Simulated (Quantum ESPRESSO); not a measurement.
# KCaBr3 (P6/mmm) in Quantum ESPRESSO: reference runs

How does KCaBr3 come out in PBE? The cell is run as given.

Everything below comes from runs of Quantum ESPRESSO 7.5. Logs are shortened: lines on timing, memory, paths and dates and some standing lists are left out, and cuts for length are marked.

### 1 The structure

It takes space group P6/mmm (No. 191, hexagonal). The conventional cell has a = 6.427 Å, b = 6.427 Å, c = 6.004 Å, α = 90.00°, β = 90.00°, γ = 120.00°. K (site symmetry 6/mmm) is surrounded by 2 Ca at 3.00 Å. Around Ca (site symmetry 6/mmm) lie 2 K at 3.00 Å and 6 Br at 3.21 Å. Br (site symmetry mmm) is surrounded by 4 Br at 3.21 Å and 2 Ca at 3.21 Å.

The cell was built by a generator and needn't be a form met in nature.

### 2 Single point, PBE

File pw.in:

```
&CONTROL
  calculation = 'scf'
  prefix = 'pwscf'
  outdir = './tmp'
  pseudo_dir = './pseudo'
  tprnfor = .true.
  tstress = .true.
  disk_io = 'nowf'
/
&SYSTEM
  ibrav = 0
  nat = 5
  ntyp = 3
  ecutwfc = 60
  ecutrho = 480
  nbnd = 28
  occupations = 'smearing'
  smearing = 'fd'
  degauss = 0.00367493
/
&ELECTRONS
  conv_thr = 1d-09
  electron_maxstep = 120
  mixing_beta = 0.5
/
ATOMIC_SPECIES
K     39.0983 K.pbe-spn-kjpaw_psl.1.0.0.UPF
Ca    40.0780 Ca_pbe_v1.uspp.F.UPF
Br    79.9040 br_pbe_v1.4.uspp.F.UPF
CELL_PARAMETERS angstrom
   6.4272293100    0.0000000000    0.0000000000
  -3.2136146500    5.5661438600    0.0000000000
   0.0000000000    0.0000000000    6.0040434500
ATOMIC_POSITIONS crystal
K      0.0000000000    0.0000000000    0.5000000000
Ca     0.0000000000    0.0000000000    0.0000000000
Br     0.5000000000    0.0000000000    0.0000000000
Br     0.0000000000    0.5000000000    0.0000000000
Br     0.5000000000    0.5000000000    0.0000000000
K_POINTS automatic
5 5 5 0 0 0
```

Potentials or basis: SSSP 1.3 efficiency PBE.

Launch:

```sh
$ OMP_NUM_THREADS=1 pw.x -in pw.in > pw.out
```

pw.out:

```text
This program is part of the open-source Quantum ESPRESSO suite
     for quantum simulation of materials; please cite
         "P. Giannozzi et al., J. Phys.:Condens. Matter 21 395502 (2009);
         "P. Giannozzi et al., J. Phys.:Condens. Matter 29 465901 (2017);
         "P. Giannozzi et al., J. Chem. Phys. 152 154105 (2020);
     in publications or presentations arising from this work. More details at

     file K.pbe-spn-kjpaw_psl.1.0.0.UPF: wavefunction(s)  3S renormalized
     Message from routine setup:
     using ibrav=0 with symmetry is DISCOURAGED, use correct ibrav instead

     G-vector sticks info
     --------------------
     sticks:   dense  smooth     PW     G-vecs:    dense   smooth      PW
     Sum        4891    2419    673               257341    90769   13205

     Using Slab Decomposition

     bravais-lattice index     =            0
     lattice parameter (alat)  =      12.1457  a.u.
     unit-cell volume          =    1449.5014 (a.u.)^3
     number of atoms/cell      =            5
     number of atomic types    =            3
     number of electrons       =        40.00
     number of Kohn-Sham states=           28
     kinetic-energy cutoff     =      60.0000  Ry
     charge density cutoff     =     480.0000  Ry
     scf convergence threshold =      1.0E-09
     mixing beta               =       0.5000
     number of iterations used =            8  plain     mixing
     Exchange-correlation=  SLA  PW   PBX  PBC
                           (   1   4   3   4   0   0   0)

     celldm(1)=  12.145703  celldm(2)=   0.000000  celldm(3)=   0.000000
     celldm(4)=   0.000000  celldm(5)=   0.000000  celldm(6)=   0.000000

     crystal axes: (cart. coord. in units of alat)
               a(1) = (   1.000000   0.000000   0.000000 )
               a(2) = (  -0.500000   0.866025   0.000000 )
               a(3) = (   0.000000   0.000000   0.934157 )

     reciprocal axes: (cart. coord. in units 2 pi/alat)
               b(1) = (  1.000000  0.577350 -0.000000 )
               b(2) = (  0.000000  1.154701  0.000000 )
               b(3) = (  0.000000 -0.000000  1.070483 )

     PseudoPot. # 1 for K  read from file:
     K.pbe-spn-kjpaw_psl.1.0.0.UPF
     Pseudo is Projector augmented-wave + core cor, Zval =  9.0
     Generated using "atomic" code by A. Dal Corso  v.5.1
     Shape of augmentation charge: PSQ
     Using radial grid of 1165 points,  6 beta functions with:
                l(1) =   0
                l(2) =   0
                l(3) =   1
                l(4) =   1
                l(5) =   2
                l(6) =   2
     Q(r) pseudized with 0 coefficients

     PseudoPot. # 2 for Ca read from file:
     Ca_pbe_v1.uspp.F.UPF
     Pseudo is Ultrasoft + core correction, Zval = 10.0
     Generated by new atomic code, or converted to UPF format
     Using radial grid of  845 points,  6 beta functions with:
                l(1) =   0
                l(2) =   0
                l(3) =   1
                l(4) =   1
                l(5) =   2
                l(6) =   2
     Q(r) pseudized with  8 coefficients,  rinner =    1.500   1.500   1.500
                                                       1.500   1.500

     PseudoPot. # 3 for Br read from file:
     br_pbe_v1.4.uspp.F.UPF
     Pseudo is Ultrasoft + core correction, Zval =  7.0
     Generated by new atomic code, or converted to UPF format
     Using radial grid of  879 points,  6 beta functions with:
                l(1) =   0
                l(2) =   0
                l(3) =   1
                l(4) =   1
                l(5) =   2
                l(6) =   2
     Q(r) pseudized with  8 coefficients,  rinner =    1.100   1.100   1.100
                                                       1.100   1.100

     atomic species   valence    mass     pseudopotential
     K                 9.00    39.09830     K ( 1.00)
     Ca               10.00    40.07800     Ca( 1.00)
     Br                7.00    79.90400     Br( 1.00)

     24 Sym. Ops., with inversion, found

   Cartesian axes

     site n.     atom                  positions (alat units)
         1        K      tau(   1) = (   0.0000000   0.0000000   0.4670787  )
         2        Ca     tau(   2) = (   0.0000000   0.0000000   0.0000000  )
         3        Br     tau(   3) = (   0.5000000   0.0000000   0.0000000  )
         4        Br     tau(   4) = (  -0.2500000   0.4330127   0.0000000  )
         5        Br     tau(   5) = (   0.2500000   0.4330127   0.0000000  )

     number of k points=    15  Fermi-Dirac smearing, width (Ry)=  0.0037
                       cart. coord. in units 2pi/alat
        k(    1) = (   0.0000000   0.0000000   0.0000000), wk =   0.0160000
        k(    2) = (   0.0000000   0.0000000   0.2140967), wk =   0.0320000
        k(    3) = (   0.0000000   0.0000000   0.4281934), wk =   0.0320000
        k(    4) = (   0.0000000   0.2309401   0.0000000), wk =   0.0960000
        k(    5) = (   0.0000000   0.2309401   0.2140967), wk =   0.1920000
        k(    6) = (   0.0000000   0.2309401   0.4281934), wk =   0.1920000
        k(    7) = (   0.0000000   0.4618802   0.0000000), wk =   0.0960000
        k(    8) = (   0.0000000   0.4618802   0.2140967), wk =   0.1920000
        k(    9) = (   0.0000000   0.4618802   0.4281934), wk =   0.1920000
        k(   10) = (   0.2000000   0.3464102   0.0000000), wk =   0.0960000
        k(   11) = (   0.2000000   0.3464102   0.2140967), wk =   0.1920000
        k(   12) = (   0.2000000   0.3464102   0.4281934), wk =   0.1920000
        k(   13) = (   0.2000000   0.5773503   0.0000000), wk =   0.0960000
        k(   14) = (   0.2000000   0.5773503   0.2140967), wk =   0.1920000
        k(   15) = (   0.2000000   0.5773503   0.4281934), wk =   0.1920000

     Dense  grid:   257341 G-vectors     FFT dimensions: (  90,  90,  80)

     Smooth grid:    90769 G-vectors     FFT dimensions: (  60,  60,  60)

     Initial potential from superposition of free atoms

     starting charge      39.9757, renormalised to      40.0000
     Starting wfcs are   30 randomized atomic wfcs

     Self-consistent Calculation

     iteration #  1     ecut=    60.00 Ry     beta= 0.50
     Davidson diagonalization with overlap
     ethr =  1.00E-02,  avg # of iterations =  3.7

     total energy              =    -328.57386841 Ry
     estimated scf accuracy    <       0.43661655 Ry

     iteration #  2     ecut=    60.00 Ry     beta= 0.50
     Davidson diagonalization with overlap
     ethr =  1.09E-03,  avg # of iterations =  3.5

     total energy              =    -328.54997833 Ry
     estimated scf accuracy    <       0.78135911 Ry

     iteration #  3     ecut=    60.00 Ry     beta= 0.50
     Davidson diagonalization with overlap
     ethr =  1.09E-03,  avg # of iterations =  2.6

     total energy              =    -328.70315862 Ry
     estimated scf accuracy    <       0.10595287 Ry

     iteration #  4     ecut=    60.00 Ry     beta= 0.50
     Davidson diagonalization with overlap
     ethr =  2.65E-04,  avg # of iterations =  3.7

     total energy              =    -328.70880655 Ry
     estimated scf accuracy    <       0.00658456 Ry

     iteration #  5     ecut=    60.00 Ry     beta= 0.50
     Davidson diagonalization with overlap
     ethr =  1.65E-05,  avg # of iterations =  8.1
[... 29 lines left out ...]
     total energy              =    -328.70987584 Ry
     estimated scf accuracy    <       0.00000288 Ry

     iteration # 10     ecut=    60.00 Ry     beta= 0.50
     Davidson diagonalization with overlap
     ethr =  7.19E-09,  avg # of iterations =  1.3

     total energy              =    -328.70987613 Ry
     estimated scf accuracy    <          3.1E-09 Ry

     iteration # 11     ecut=    60.00 Ry     beta= 0.50
     Davidson diagonalization with overlap
     ethr =  7.68E-12,  avg # of iterations =  6.0

     total energy              =    -328.70987615 Ry
     estimated scf accuracy    <       0.00000003 Ry

     iteration # 12     ecut=    60.00 Ry     beta= 0.50
     Davidson diagonalization with overlap
     ethr =  7.68E-12,  avg # of iterations =  2.0

     End of self-consistent calculation

          k = 0.0000 0.0000 0.0000 ( 11337 PWs)   bands (ev):

   -39.9038 -30.2357 -21.1683 -20.7711 -20.7711 -13.8954 -13.5989 -13.5989
   -12.1574 -11.1238 -11.1238  -1.6453  -1.2173  -1.2173  -0.4044   0.9075
     0.9075   1.7394   2.3426   3.0396   3.0396   3.9673   3.9673   4.5521
     5.1722   5.1722   5.4504   7.1567

          k = 0.0000 0.0000 0.2141 ( 11326 PWs)   bands (ev):

   -39.9038 -30.2369 -21.1582 -20.7710 -20.7710 -13.9224 -13.5995 -13.5995
   -12.1556 -11.1234 -11.1234  -1.6422  -1.2192  -1.2192  -0.4946   0.8780
     0.8780   1.7402   2.7346   3.0389   3.0389   4.0926   4.0926   4.7388
     5.2021   5.2021   5.5013   7.1383

          k = 0.0000 0.0000 0.4282 ( 11344 PWs)   bands (ev):

   -39.9037 -30.2388 -21.1417 -20.7709 -20.7709 -13.9657 -13.6006 -13.6006
   -12.1528 -11.1227 -11.1227  -1.6371  -1.2223  -1.2223  -0.6221   0.8317
     0.8317   1.7416   3.0381   3.0381   3.6946   4.3359   4.3359   4.9779
     5.2222   5.2476   5.2476   6.4652

          k = 0.0000 0.2309 0.0000 ( 11382 PWs)   bands (ev):

   -39.9038 -30.2357 -21.1683 -20.7719 -20.7714 -13.8954 -13.5994 -13.5990
   -12.0768 -11.2249 -11.1223  -1.4745  -1.2183  -1.0269  -0.3318   0.7496
     0.8727   1.2809   2.2132   2.7086   2.9306   4.0678   4.1618   4.7169
     5.2594   5.6556   5.8536   6.9208

          k = 0.0000 0.2309 0.2141 ( 11372 PWs)   bands (ev):
[... 55 lines left out ...]
          k = 0.2000 0.5774 0.0000 ( 11359 PWs)   bands (ev):

   -39.9038 -30.2357 -21.1682 -20.7732 -20.7723 -13.8953 -13.6002 -13.5996
   -11.7612 -11.5699 -11.1325  -1.4554  -0.6306  -0.2908  -0.0284   0.2571
     0.3899   0.8361   0.9184   2.4446   2.9077   4.3567   4.5534   5.3954
     5.5593   6.0602   6.4400   6.5280

          k = 0.2000 0.5774 0.2141 ( 11398 PWs)   bands (ev):

   -39.9038 -30.2369 -21.1581 -20.7732 -20.7722 -13.9218 -13.6006 -13.6001
   -11.7611 -11.5695 -11.1319  -1.4364  -0.6248  -0.2875  -0.0664   0.2140
     0.3925   0.7965   0.9214   2.4456   3.2176   4.4784   4.6695   5.4618
     5.7238   5.7586   6.4860   6.5006

          k = 0.2000 0.5774 0.4282 ( 11389 PWs)   bands (ev):

   -39.9037 -30.2388 -21.1417 -20.7730 -20.7721 -13.9646 -13.6014 -13.6010
   -11.7609 -11.5687 -11.1310  -1.4065  -0.6150  -0.2817  -0.1259   0.1473
     0.3955   0.7366   0.9259   2.4472   4.0211   4.7337   4.9350   4.9848
     5.5794   5.8658   6.6070   6.7035

     the Fermi energy is     2.9307 ev

!    total energy              =    -328.70987615 Ry
     estimated scf accuracy    <          5.3E-10 Ry
     smearing contrib. (-TS)   =      -0.00300298 Ry
     internal energy E=F+TS    =    -328.70687318 Ry

     The total energy is F=E-TS. E is the sum of the following terms:
     one-electron contribution =    -116.92612834 Ry
     hartree contribution      =      68.28149350 Ry
     xc contribution           =    -101.57126782 Ry
     ewald contribution        =    -123.07434532 Ry
     one-center paw contrib.   =     -55.41662520 Ry

     convergence has been achieved in  12 iterations

     Forces acting on atoms (cartesian axes, Ry/au):

     atom    1 type  1   force =     0.00000000   -0.00000000    0.00000000
     atom    2 type  2   force =     0.00000000    0.00000000    0.00000000
     atom    3 type  3   force =    -0.00000000   -0.00000000    0.00000000
     atom    4 type  3   force =     0.00000000   -0.00000000    0.00000000
     atom    5 type  3   force =    -0.00000000   -0.00000000    0.00000000

     Total force =     0.000000     Total SCF correction =     0.000000

     Computing stress (Cartesian axis) and pressure

          total   stress  (Ry/bohr**3)                   (kbar)     P=       11.77
  -0.00001193   0.00000000   0.00000000           -1.75        0.00        0.00
   0.00000000  -0.00001193   0.00000000            0.00       -1.75        0.00
   0.00000000   0.00000000   0.00026384            0.00        0.00       38.81

=------------------------------------------------------------------------------=
   JOB DONE.
=------------------------------------------------------------------------------=
```

It took 2.6 min on 1 thread of Intel Xeon Platinum 8488C (Sapphire Rapids), shared host; peak memory 1 GiB.

Results:

- Free energy: -4472.3257 eV
- Pressure: 1.2 GPa
- Band gap on the k mesh: none (metal or under the smearing width)

Stress tensor (GPa, compression positive):
```
-0.18  0.00  0.00
 0.00 -0.18  0.00
 0.00  0.00  3.88
```

Levels at points of the mesh, in eV from the Fermi level:
| k point | band 17 | band 18 | band 19 | band 20 | band 21 | band 22 | band 23 | band 24 |
| --- | --- | --- | --- | --- | --- | --- | --- | --- |
| (0.00, 0.00, 0.00) | -2.02 | -1.19 | -0.59 | 0.11 | 0.11 | 1.04 | 1.04 | 1.62 |
